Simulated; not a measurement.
# Cs3N: structure types compared

Which of 2 starting structures gives the lowest energy for Cs3N? Each is relaxed alike.

Computed with an electronic-structure code (DFT PBE, scalar-relativistic, plane waves, PAW, unless a step's input says otherwise).

2 further runs of the same task are left out: 2 set aside as unsound or not needed.

### Step 1. The starting structure

The structure is tetragonal, space group I4/mmm (No. 139). Conventional cell: a = 5.052 Å, b = 5.052 Å, c = 11.286 Å, α = 90.00°, β = 90.00°, γ = 90.00°. Around Cs (site symmetry 4/mmm) lie 4 N at 3.57 Å and 8 Cs at 3.79 Å. Cs (site symmetry -4m2) is surrounded by 8 Cs at 3.57 to 3.79 Å and 4 N at 3.79 Å. Around N (site symmetry 4/mmm) lie 12 Cs at 3.57 to 3.79 Å.

Structure file:

```
CELL_PARAMETERS angstrom
-2.52612 2.52612 5.64276
2.52612 -2.52612 5.64276
2.52612 2.52612 -5.64276
ATOMIC_POSITIONS crystal
Cs 0.50000 0.50000 0.00000
Cs 0.25000 0.75000 0.50000
Cs 0.75000 0.25000 0.50000
N 0.00000 0.00000 0.00000
```

This is candidate A: TiAl3 (D0_22) type (I4/mmm, No. 139).

### Step 2. Quick check of gap, pressure and forces (candidate A)

Contents of input.yaml:

```yaml
crystal:
  lattice:
    - [-2.5261207082, 2.5261207082, 5.6427631404]
    - [2.5261207082, -2.5261207082, 5.6427631404]
    - [2.5261207082, 2.5261207082, -5.6427631404]
  atoms:
    - { symbol: Cs, position: [0.5, 0.5, 0.0] }
    - { symbol: Cs, position: [0.25, 0.75, 0.5] }
    - { symbol: Cs, position: [0.75, 0.25, 0.5] }
    - { symbol: "N", position: [0.0, 0.0, 0.0] }
basis:
  ecutwfc: 420
kpoints:
  mp_grid: { grid: [6, 6, 6] }
hamiltonian:
  xc: pbe
scf:
  occupations: { method: gaussian, width: 0.1 }
  lower_state_search: "off"
output:
  forces: true
  stress: true
  eigenvalues: true
```

Launch:

```console
> dft run input.yaml --threads 1 --pin off --max-ram 2560MiB --backend cpu --events-out ev --progress --plain --runs-dir out
```

What it wrote, shortened:

```text
Warning: RAYON_NUM_THREADS=1 ignored (pool sized by the plan → 1); use --threads N
[...]
Pseudopotentials: kind: paw
Pseudopotential: Cs, paw, valence charge 9, recommended cutoff 420 eV (normal), Cs.paw
Pseudopotential: N, paw, valence charge 5, recommended cutoff 420 eV (normal), N.paw
Functional definition: PBE
[...]
Crystal: 4 atoms, lattice volume = 144.032 Å³
Basis set: ecut = 420 eV, 2855 PW (Γ), exchange–correlation on 90×90×90 points (8 copies of the dense FFT grid, shifted against one another)
Bands: 20, of which v1, the nominal top of the filled ones, is band 16 counted from 1 (15 counted from 0)
Symmetry: 16 space group operations
Space group: I4/mmm (ITA 139), of the structure as read, at distance tolerance 5.2e-5 Å
[...]
Entropy (-TS):   -0.022162 eV (-5.541 meV/atom)
Fermi energy:    7.662010 eV
[...]
--- Forces (eV/Å), atoms counted from 1 ---
  atom   1  Cs    -0.00000000     0.00000000     0.00000000
  atom   2  Cs     0.00000000     0.00000000     0.00000000
  atom   3  Cs    -0.00000000    -0.00000000     0.00000000
  atom   4  N     -0.00000000     0.00000000     0.00000000
[...]
--- Stress (GPa, compression-positive) ---
        1.165440       0.000000       0.000000
        0.000000       1.165440      -0.000000
        0.000000      -0.000000      -2.331145
  P = ⅓ Tr σ = -0.0001 GPa (-0.001 kbar)
--- Band table (eV; the first three rows and the last of 30) ---
  k-point 0: bands = ["-16.5128", "-15.8791", "-15.4880", "-3.9872", "-3.9872", "-3.9654", "-3.1762", "-2.5906", "-2.4642", "-2.4642", "-1.9359", "-1.9108", "-1.9108", "6.6154", "7.0970", "7.5818", "7.5818", "8.5877", "8.6923", "8.8624"]
[...]
```

It took 5.3 s on 1 thread of Intel Xeon Platinum 8259CL at 2.50GHz (Skylake/Cascade Lake), shared host; peak memory 0.48 GiB.

From the probe: pressure 0.0 GPa, largest force 0.00 eV/Å, gap on this mesh none (metal). The gap decides the next run's mesh: 14×14×14 points.

### Step 3. Full relaxation (candidate A)

Contents of input.yaml:

```yaml
crystal:
  lattice:
    - [-2.5261207082, 2.5261207082, 5.6427631404]
    - [2.5261207082, -2.5261207082, 5.6427631404]
    - [2.5261207082, 2.5261207082, -5.6427631404]
  atoms:
    - { symbol: Cs, position: [0.5, 0.5, 0.0] }
    - { symbol: Cs, position: [0.25, 0.75, 0.5] }
    - { symbol: Cs, position: [0.75, 0.25, 0.5] }
    - { symbol: "N", position: [0.0, 0.0, 0.0], spin: 0.5 }
basis:
  ecutwfc: 420
kpoints:
  mp_grid: { grid: [14, 14, 14] }
hamiltonian:
  xc: pbe
scf:
  occupations: { method: gaussian, width: 0.1 }
output:
  forces: true
  stress: true
  eigenvalues: true
  populations: true
magnetization:
  spin_polarized: true
relax:
  adjacent_minimum: "off"
  f_tol: 0.01
  max_steps: 80
  cell: { stress_tol: 0.05 }
```

Launch:

```console
> dft run input.yaml --threads 1 --pin off --max-ram 2560MiB --backend cpu --events-out ev --progress --plain --runs-dir out
```

What it wrote:

```text
Warning: RAYON_NUM_THREADS=1 ignored (pool sized by the plan → 1); use --threads N
Engine: dft, x86_64-unknown-linux-gnu
[... 4 set-up lines as earlier in the session ...]
  parameter kappa = 0.804
  parameter beta = 0.06672455060314922
  exchange = pbe_x(kappa = kappa, mu = beta*pi^2/3)
  correlation = pbe_c(beta = beta)
Crystal: 4 atoms, lattice volume = 144.032 Å³
Basis set: ecut = 420 eV, 2855 PW (Γ), exchange–correlation on 90×90×90 points (8 copies of the dense FFT grid, shifted against one another)
Bands: 21, of which v1, the nominal top of the filled ones, is band 16 counted from 1 (15 counted from 0)
[... 2 set-up lines as earlier in the session ...]
Magnetic group: BNS 139.531 (UNI 1191), of the structure as read, at distance tolerance 5.2e-5 Å
k-points: 244 of 2744
Non-local potential: Cs, projectors of the file, l = 0: 3, l = 1: 2, l = 2: 2, l = 3: 2
Non-local potential: N, projectors of the file, l = 0: 2, l = 1: 2, l = 2: 1
PAW form: soft (Blöchl's): semilocal exchange-correlation on the pseudo side does not see the compensation charge
PAW one-centre angular grid: Cs, 194 points (default); XC on 64 Gauss nodes
PAW one-centre angular grid: N, 110 points (default); XC on 64 Gauss nodes
Initial density: superposition of atomic densities (chi_scale 0.1, normalization cell, long waves kept (reshape's long-wave potential 0.01 eV rms))
Starting moments: Σ|m| = 0.5 μB on 1 of 4 sites
Initial wavefunctions: pseudopotential atomic-orbital guess
Functional: x = pbe(κ = 0.804, μ = 0.2195149727645171), c = pbe(β = 0.06672455060314922)
SCF iter   1: F=—  HF=-17394.286663 eV  |F-HF|=—  |Δ(HF+E_count)|=         —  Δρ=4.81e-2 (↑4.81e-2 ↓4.73e-2)  dr2=2.49e1  dr2_m=9.77e-3  M=0.698 μB ∫|m|=0.776 μB  β_m=1.00  ethr=3.10e-3  ⟨swp⟩=9.5  Hψ=59573  notcnv=0
preconditioner: auto → Kerker (q_TF=auto, 2.123 Å⁻¹)  [metal: Δε(μ)=0.001 eV  Ē_g=9.776 eV  σ=0.100 eV  W_gap=0.00  n_scr=30 (ndim 8)  ℏωp=15.8 eV  f_vac=0.000  D(μ)=6.04/eV (n_scr^D=44)]
spin=Collinear: Kerker preconditioning applied to the charge; magnetization (m = ρ↑ − ρ↓) channel mixes plain (no charge-response kernel on spin).
SCF iter   2: F=—  HF=-17392.595615 eV  |F-HF|=—  |Δ(HF+E_count)|=    1.69e0  Δρ=2.09e-2 (↑1.15e-2 ↓2.09e-2)  dr2=3.46e0  dr2_m=3.89e-2  M=0.096 μB ∫|m|=0.356 μB  β_m=0.30  ethr=3.10e-3  ⟨swp⟩=3.2  Hψ=26497  notcnv=1  defer=24
SCF iter   3: F=—  HF=-17392.332327 eV  |F-HF|=—  |Δ(HF+E_count)|=   2.63e-1  Δρ=4.63e-3 (↑3.81e-3 ↓4.63e-3)  dr2=2.23e-1  dr2_m=2.13e-3  M=0.259 μB ∫|m|=0.480 μB  β_m=0.30  ethr=3.10e-3  ⟨swp⟩=2.1  Hψ=14794  notcnv=0  defer=86
SCF iter   4: F=—  HF=-17392.333572 eV  |F-HF|=—  |Δ(HF+E_count)|=   1.24e-3  Δρ=3.00e-3 (↑2.70e-3 ↓3.00e-3)  dr2=7.97e-2  dr2_m=5.50e-4  M=0.289 μB ∫|m|=0.501 μB  β_m=1.00  ethr=6.97e-4  ⟨swp⟩=1.0  Hψ=10857  notcnv=0  defer=106
SCF iter   5: F=—  HF=-17392.333900 eV  |F-HF|=—  |Δ(HF+E_count)|=   3.28e-4  Δρ=1.67e-3 (↑8.38e-4 ↓1.67e-3)  dr2=6.76e-3  dr2_m=8.02e-4  M=0.311 μB ∫|m|=0.535 μB  β_m=1.00  ethr=2.49e-4  ⟨swp⟩=2.6  Hψ=16283  notcnv=0  defer=113
SCF iter   6: F=—  HF=-17392.336398 eV  |F-HF|=—  |Δ(HF+E_count)|=   2.50e-3  Δρ=1.03e-3 (↑1.03e-3 ↓7.40e-4)  dr2=7.81e-3  dr2_m=5.78e-5  M=0.300 μB ∫|m|=0.546 μB  β_m=1.00  ethr=2.11e-5  ⟨swp⟩=2.0  Hψ=14035  notcnv=0  defer=115
SCF iter   7: F=—  HF=-17392.337081 eV  |F-HF|=—  |Δ(HF+E_count)|=   6.83e-4  Δρ=6.00e-4 (↑4.18e-4 ↓6.00e-4)  dr2=1.44e-3  dr2_m=2.24e-4  M=0.314 μB ∫|m|=0.566 μB  β_m=1.00  ethr=2.11e-5  ⟨swp⟩=2.0  Hψ=11847  notcnv=0  defer=116
SCF iter   8: F=—  HF=-17392.337283 eV  |F-HF|=—  |Δ(HF+E_count)|=   2.02e-4  Δρ=4.43e-4 (↑2.11e-4 ↓4.43e-4)  dr2=1.49e-3  dr2_m=7.49e-5  M=0.318 μB ∫|m|=0.582 μB  β_m=1.00  ethr=4.50e-6  ⟨swp⟩=1.9  Hψ=11428  notcnv=0  defer=116
SCF iter   9: F=—  HF=-17392.337264 eV  |F-HF|=—  |Δ(HF+E_count)|=   1.90e-5  Δρ=1.74e-4 (↑1.74e-4 ↓9.17e-5)  dr2=1.37e-4  dr2_m=6.42e-6  M=0.313 μB ∫|m|=0.587 μB  β_m=0.30  ethr=4.50e-6  ⟨swp⟩=1.5  Hψ=10885  notcnv=0  defer=117
Mixer restart at iter 9: flushing history
spin-set hold released at iteration 9 (site moments contracting): the magnetisation degrees of freedom join the quasi-Newton model from the next iteration; the mixer history was flushed
SCF iter  10: F=—  HF=-17392.337369 eV  |F-HF|=—  |Δ(HF+E_count)|=   1.06e-4  Δρ=1.18e-4 (↑1.18e-4 ↓1.18e-4)  dr2=1.38e-4  dr2_m=9.01e-6  M=0.314 μB ∫|m|=0.590 μB  β_m=0.65  ethr=4.29e-7  ⟨swp⟩=1.8  Hψ=11894  notcnv=0  defer=117
SCF iter  11: F=—  HF=-17392.337467 eV  |F-HF|=—  |Δ(HF+E_count)|=   9.79e-5  Δρ=1.30e-4 (↑1.30e-4 ↓5.32e-5)  dr2=5.11e-5  dr2_m=6.04e-6  M=0.312 μB ∫|m|=0.593 μB  β_m=0.82  ethr=4.29e-7  ⟨swp⟩=1.5  Hψ=10821  notcnv=0  defer=117
SCF iter  12: F=—  HF=-17392.337433 eV  |F-HF|=—  |Δ(HF+E_count)|=   3.42e-5  Δρ=9.39e-5 (↑1.88e-5 ↓9.39e-5)  dr2=3.44e-5  dr2_m=3.41e-6  M=0.312 μB ∫|m|=0.600 μB  β_m=0.91  ethr=1.60e-7  ⟨swp⟩=2.1  Hψ=16133  notcnv=0  defer=143
SCF iter  13: F=—  HF=-17392.337436 eV  |F-HF|=—  |Δ(HF+E_count)|=   2.47e-6  Δρ=1.60e-5 (↑1.60e-5 ↓8.46e-6)  dr2=6.98e-7  dr2_m=1.47e-7  M=0.310 μB ∫|m|=0.604 μB  β_m=0.96  ethr=1.07e-7  ⟨swp⟩=2.2  Hψ=12625  notcnv=0  defer=143
SCF iter  14: F=—  HF=-17392.337436 eV  |F-HF|=—  |Δ(HF+E_count)|=   5.45e-7  Δρ=7.79e-6 (↑7.79e-6 ↓5.61e-6)  dr2=1.10e-7  dr2_m=5.09e-8  M=0.310 μB ∫|m|=0.605 μB  β_m=0.98  ethr=2.18e-9  ⟨swp⟩=2.1  Hψ=17129  notcnv=0  defer=143
SCF iter  15: F=—  HF=-17392.337436 eV  |F-HF|=—  |Δ(HF+E_count)|=   3.26e-7  Δρ=2.55e-6 (↑2.27e-6 ↓2.55e-6)  dr2=3.47e-9  dr2_m=7.13e-9  M=0.310 μB ∫|m|=0.607 μB  β_m=0.99  ethr=3.13e-10  ⟨swp⟩=8.6  Hψ=51808  notcnv=0
SCF iter  16: F=—  HF=-17392.337436 eV  |F-HF|=—  |Δ(HF+E_count)|=   3.96e-8  Δρ=1.27e-6 (↑3.42e-7 ↓1.27e-6)  dr2=5.20e-9  dr2_m=5.67e-10  M=0.310 μB ∫|m|=0.607 μB  β_m=0.99  ethr=1.09e-11  ⟨swp⟩=4.0  Hψ=29959  notcnv=0
SCF iter  17: F=-17392.337436 eV  HF=-17392.337436 eV  |F-HF|=7.28e-12  |Δ(HF+E_count)|=   2.76e-9  Δρ=1.81e-7 (↑1.33e-7 ↓1.81e-7)  dr2=1.50e-10  dr2_m=1.93e-11  M=0.309 μB ∫|m|=0.607 μB  ethr=1.09e-11  ⟨swp⟩=3.5  Hψ=28991  notcnv=0
SCF 1 converged in 17 iterations: F = -17392.337436 eV  dr2 = 1.50e-10
relax step   1: F+E_penalty+E_count = -17392.33743642 eV  Δ(F+E_penalty+E_count) = +0.000e0 eV  max|allowed force component| = 5.638e-18 eV/Å  Δτ_max = 0.0000 Å  P = +0.096 GPa  Ω = 144.032 Å³  (17 SCF iters, dr2 threshold 1.00e-7 eV, accepted)
[... from here on, the SCF cycles and remarks between the steps are left out ...]
relax step   2: F+E_penalty+E_count = -17392.43984401 eV  Δ(F+E_penalty+E_count) = -1.024e-1 eV  max|allowed force component| = 3.036e-18 eV/Å  Δτ_max = 0.0000 Å  P = -0.164 GPa  Ω = 144.752 Å³  energy of the carried Pulay correction = -4.034e-4 eV  (11 SCF iters, dr2 threshold 4.00e-7 eV, accepted)
relax step   3: F+E_penalty+E_count = -17392.52751030 eV  Δ(F+E_penalty+E_count) = -8.767e-2 eV  max|allowed force component| = 2.168e-18 eV/Å  Δτ_max = 0.0000 Å  P = -0.038 GPa  Ω = 141.677 Å³  energy of the carried Pulay correction = +6.439e-4 eV  (10 SCF iters, dr2 threshold 4.00e-7 eV, accepted)
relax step   4: F+E_penalty+E_count = -17392.59487801 eV  Δ(F+E_penalty+E_count) = -6.737e-2 eV  max|allowed force component| = 1.171e-17 eV/Å  Δτ_max = 0.0000 Å  P = -0.148 GPa  Ω = 142.843 Å³  energy of the carried Pulay correction = +2.355e-5 eV  (11 SCF iters, dr2 threshold 4.00e-7 eV, accepted)
relax step   5: F+E_penalty+E_count = -17392.62043690 eV  Δ(F+E_penalty+E_count) = -2.556e-2 eV  max|allowed force component| = 1.735e-18 eV/Å  Δτ_max = 0.0000 Å  P = -0.002 GPa  Ω = 141.532 Å³  energy of the carried Pulay correction = +3.766e-4 eV  (10 SCF iters, dr2 threshold 4.00e-7 eV, accepted)
relax step   6: F+E_penalty+E_count = -17392.62163352 eV  Δ(F+E_penalty+E_count) = -1.197e-3 eV  max|allowed force component| = 4.337e-18 eV/Å  Δτ_max = 0.0000 Å  P = -0.021 GPa  Ω = 141.689 Å³  energy of the carried Pulay correction = +2.633e-4 eV  (9 SCF iters, dr2 threshold 3.35e-8 eV, accepted)
relax step   7: F+E_penalty+E_count = -17392.64570938 eV  Δ(F+E_penalty+E_count) = -2.408e-2 eV  max|allowed force component| = 3.469e-18 eV/Å  Δτ_max = 0.0000 Å  P = +0.167 GPa  Ω = 141.689 Å³  stress off target by 2.68e-1 GPa  SCF on the basis re-selected at this cell (its energy is not comparable with the rows above)  (8 SCF iters)
relax step   8: F+E_penalty+E_count = -17392.65089603 eV  Δ(F+E_penalty+E_count) = -5.187e-3 eV  max|allowed force component| = 9.541e-18 eV/Å  Δτ_max = 0.0000 Å  P = +0.062 GPa  Ω = 143.050 Å³  energy of the carried Pulay correction = -5.792e-4 eV  (9 SCF iters, dr2 threshold 1.79e-7 eV, accepted)
relax step   9: F+E_penalty+E_count = -17392.65305190 eV  Δ(F+E_penalty+E_count) = -2.156e-3 eV  max|allowed force component| = 1.301e-18 eV/Å  Δτ_max = 0.0000 Å  P = +0.024 GPa  Ω = 143.593 Å³  energy of the carried Pulay correction = -8.486e-4 eV  (9 SCF iters, dr2 threshold 3.37e-8 eV, accepted)
relax step  10: F+E_penalty+E_count = -17392.65306779 eV  Δ(F+E_penalty+E_count) = -1.589e-5 eV  max|allowed force component| = 9.107e-18 eV/Å  Δτ_max = 0.0000 Å  P = -0.002 GPa  Ω = 143.873 Å³  energy of the carried Pulay correction = -9.717e-4 eV  (8 SCF iters, accepted)
relax step  11: F+E_penalty+E_count = -17392.65572772 eV  Δ(F+E_penalty+E_count) = -2.660e-3 eV  max|allowed force component| = 9.107e-18 eV/Å  Δτ_max = 0.0000 Å  P = +0.023 GPa  Ω = 143.873 Å³  stress off target by 4.52e-2 GPa  SCF on the basis re-selected at this cell (its energy is not comparable with the rows above)  (7 SCF iters)
basis re-selected at this cell: Δ(F+E_penalty+E_count) = -2.660e-3 eV, ΔP = +0.025 GPa vs the last step (what re-selecting the basis moved, of the pressure what is left beyond the Pulay correction that the steps carried, after the strain that the cell walked since its last selection, with what the two solves' SCF thresholds leave and, on support functions, any second-order correction that the steps lacked; it is no measure of the basis error at this ecutwfc). The dense FFT grid was sized anew with the basis: this SCF ran on 40×40×40 points, the steps before it on 45×45×45, so part of this shift can come from that change (see relax.cell in the input reference). This SCF's stress stands 4.52e-2 GPa from its target on what of the cell is left free (relax.cell.stress_tol is 5.00e-2 GPa) and its largest allowed force component is 9.11e-18 eV/Å (relax.f_tol is 1.00e-2 eV/Å): within both
SCF converged after 7 iterations
Magnetization: -0.0000 μB (16.0000 up, 16.0000 down)
Absolute magnetization: 0.0000 μB (∫|ρ↑−ρ↓|, with the PAW one-centre terms)
Spin contamination: 0.0000 ħ² per cell (⟨S²⟩ above its minimum at these occupations)
Per-site moments (μB) at R_I (Å): [(1.9059404641733033e-7, 1.4862457330899945), (1.377997478073548e-7, 1.4862457330899943), (1.3779974785342025e-7, 1.4862457330899943), (-1.3356572719446326e-6, 1.4862457330899943)]
Free energy (F): -17392.655728 eV
Harris-Foulkes:  -17392.655728 eV  (|F-HF|=3.64e-12)
Internal energy: -17392.655670 eV  (E = F + TS)
E sigma→0 (E₀):  -17392.655699 eV
Entropy (-TS):   -0.000058 eV (-0.015 meV/atom)
Fermi energy:    7.775314 eV
--- Per-component energies (eV) ---
  E_band       = -109.397455
  E_kinetic    = 550.864385
  E_local      = -779.154662  (includes V_loc(G=0)·N_el)
  E_nonlocal   = 136.719727
  E_hartree    = 258.401463
  E_xc         = -582.609934
  E_vxc        = -455.380116  (∫ρ·V_xc dr)
  E_paw        = -15325.789546  (= ΣΔE_a)
  E_vpaw       = -79.249801  (= ΣTr[D̂ρ^β])
  E_aug_tail   = 0.000077  (compensation charges beyond the density's cutoff)
  E_ewald      = -1651.087180
  E_smearing   = -0.000058  (= −TS)
  E_closure    = 0.000000  (closes the sum)
  Σ components = -17392.655728   (vs F -17392.655728, Δ=0.00e0)
--- Forces (eV/Å), atoms counted from 1 ---
  atom   1  Cs    -0.00000000     0.00000000    -0.00000000
  atom   2  Cs     0.00000000    -0.00000000     0.00000000
  atom   3  Cs     0.00000000    -0.00000000     0.00000000
  atom   4  N     -0.00000000     0.00000000     0.00000000
  max |Σ_I F_I| component: 2.60e-17 eV/Å
--- Stress (GPa, compression-positive) ---
        0.045220       0.000000       0.000000
        0.000000       0.045220       0.000000
        0.000000       0.000000      -0.020859
  P = ⅓ Tr σ = 0.0232 GPa (0.232 kbar)
--- Band table (eV; the first three rows and the last of 488) ---
  k-point 0 ↑: bands = ["-16.6674", "-15.5907", "-15.5523", "-3.8349", "-3.7089", "-3.7089", "-3.0872", "-2.9384", "-2.9384", "-2.7849", "-1.9237", "-1.8983", "-1.8983", "7.2012", "7.2710", "7.2710", "7.8458", "8.0020", "8.0963", "10.9586", "10.9586"]
  k-point 1 ↑: bands = ["-16.6614", "-15.5946", "-15.5560", "-3.8644", "-3.7411", "-3.7024", "-3.1028", "-2.9060", "-2.9004", "-2.7509", "-1.9321", "-1.9195", "-1.8919", "7.0820", "7.2139", "7.2844", "7.9398", "8.1390", "8.3177", "10.8233", "10.8706"]
  k-point 2 ↑: bands = ["-16.6445", "-15.6059", "-15.5664", "-3.9392", "-3.8220", "-3.6823", "-3.1495", "-2.8205", "-2.7916", "-2.6631", "-2.0232", "-1.9109", "-1.8763", "6.8284", "7.2516", "7.3234", "8.1017", "8.4696", "8.8432", "10.5741", "10.5855"]
  k-point 243 ↓: bands = ["-16.5362", "-15.7086", "-15.6001", "-4.1666", "-4.1666", "-3.5203", "-3.4652", "-2.4317", "-2.1843", "-2.1843", "-2.1401", "-2.0517", "-2.0517", "7.0500", "7.6075", "7.6075", "8.3265", "8.3790", "9.4159", "9.6085", "9.6085"]
--- Relaxed structure (9 steps of the walk, 9 accepted, 2 SCFs on fresh bases) ---
  F+E_penalty+E_count = -17392.65572772 eV   max|allowed force component| = 9.107e-18 eV/Å   (the final SCF, on the basis selected at the relaxed cell)
  cell:  # Å, volume = 143.8733 Å³
    - [-2.9022642041839104, 2.9022642041839104, 4.27018281299931]
    - [2.9022642041839104, -2.9022642041839104, 4.27018281299931]
    - [2.9022642041839104, 2.9022642041839104, -4.27018281299931]
  atoms:
    - { symbol: Cs, position: [0.5, 0.5, 5.483954168011256e-35] }
    - { symbol: Cs, position: [0.25000000000000006, 0.7499999999999999, 0.49999999999999994] }
    - { symbol: Cs, position: [0.7499999999999999, 0.25000000000000006, 0.49999999999999994] }
    - { symbol: N, position: [-7.422863218768376e-36, -3.7055445706761165e-35, -4.154517846306527e-35] }
--- Löwdin populations: 4 sites ---
  site symbol       q [e]    m [muB]
     0     Cs      8.2054     0.0000
     1     Cs      8.2619     0.0000
     2     Cs      8.2619     0.0000
     3      N      6.3383    -0.0000
  spilling = 0.029143 (of n_electrons = 32.000000)
```

It took 21 min on 1 thread of Intel Xeon Platinum 8259CL at 2.50GHz (Skylake/Cascade Lake), shared host; peak memory 1.3 GiB.

Step by step:

```
step  E - E(step 1) (eV/cell)  largest force component (eV/Å)  pressure (GPa)  volume (Å³)
   1                   0.0000                          0.0000            0.10       144.03
   2                  -0.1024                          0.0000           -0.16       144.75
   3                  -0.1901                          0.0000           -0.04       141.68
   4                  -0.2574                          0.0000           -0.15       142.84
   5                  -0.2830                          0.0000            0.00       141.53
   6                  -0.2842                          0.0000           -0.02       141.69
   7                  -0.3083                          0.0000            0.17       141.69
   8                  -0.3135                          0.0000            0.06       143.05
   9                  -0.3156                          0.0000            0.02       143.59
  10                  -0.3156                          0.0000            0.00       143.87
  11                  -0.3183                          0.0000            0.02       143.87
```

Step 1 is the start. Steps 7, 11 each repeat the geometry before them on a plane-wave basis chosen anew, so the energy can jump there without any move.

Lengths and angles in the start's conventional setting:

|  | before | after | change |
| --- | --- | --- | --- |
| a (Å) | 5.052 | 5.805 | +14.9 % |
| b (Å) | 5.052 | 5.805 | +14.9 % |
| c (Å) | 11.286 | 8.540 | -24.3 % |
| volume (Å³/atom) | 36.01 | 35.97 | -0.1 % |
| shortest distance (Å) | 3.572 | 3.603 | +0.9 % |
| space group (0.01 Å) | I4/mmm | I4/mmm | same |

Forces and stress were held to the start's 16 operations: a distortion of lower symmetry was not tested.

By site:

| atom | Löwdin electrons |
| --- | --- |
| Cs1 | 8.21 |
| Cs2 | 8.26 |
| Cs3 | 8.26 |
| N4 | 6.34 |

The Löwdin counts miss 0.93 of the 32 electrons, which the atomic orbitals do not span, so they are no charges.

### Step 4. Candidate B: Ni3Sn (D0_19) type (P6_3/mmc, No. 194)

Symmetry: P6_3/mmc, No. 194, hexagonal system. Conventional cell: a = 7.480 Å, b = 7.480 Å, c = 6.004 Å, α = 90.00°, β = 90.00°, γ = 120.00°. Cs (site symmetry mm2) has 4 N at 3.70 to 3.74 Å and 8 Cs at 3.70 to 3.75 Å as nearest neighbours. N (site symmetry -6m2) has 12 Cs at 3.70 to 3.74 Å as nearest neighbours.

```xyz
8
Lattice="7.4804 0.0000 0.0000 -3.7402 6.4782 0.0000 0.0000 0.0000 6.0042" Properties=species:S:1:pos:R:3 pbc="T T T"
Cs    3.7402    4.3145    1.5011
Cs   -1.8664    5.3964    4.5032
Cs    1.8738    1.0819    1.5011
Cs    0.0000    2.1637    4.5032
Cs    5.6066    1.0819    1.5011
Cs    1.8664    5.3964    4.5032
N     0.0000    4.3188    1.5011
N     3.7402    2.1594    4.5032
```

(Part 1 of 3 ends here.)
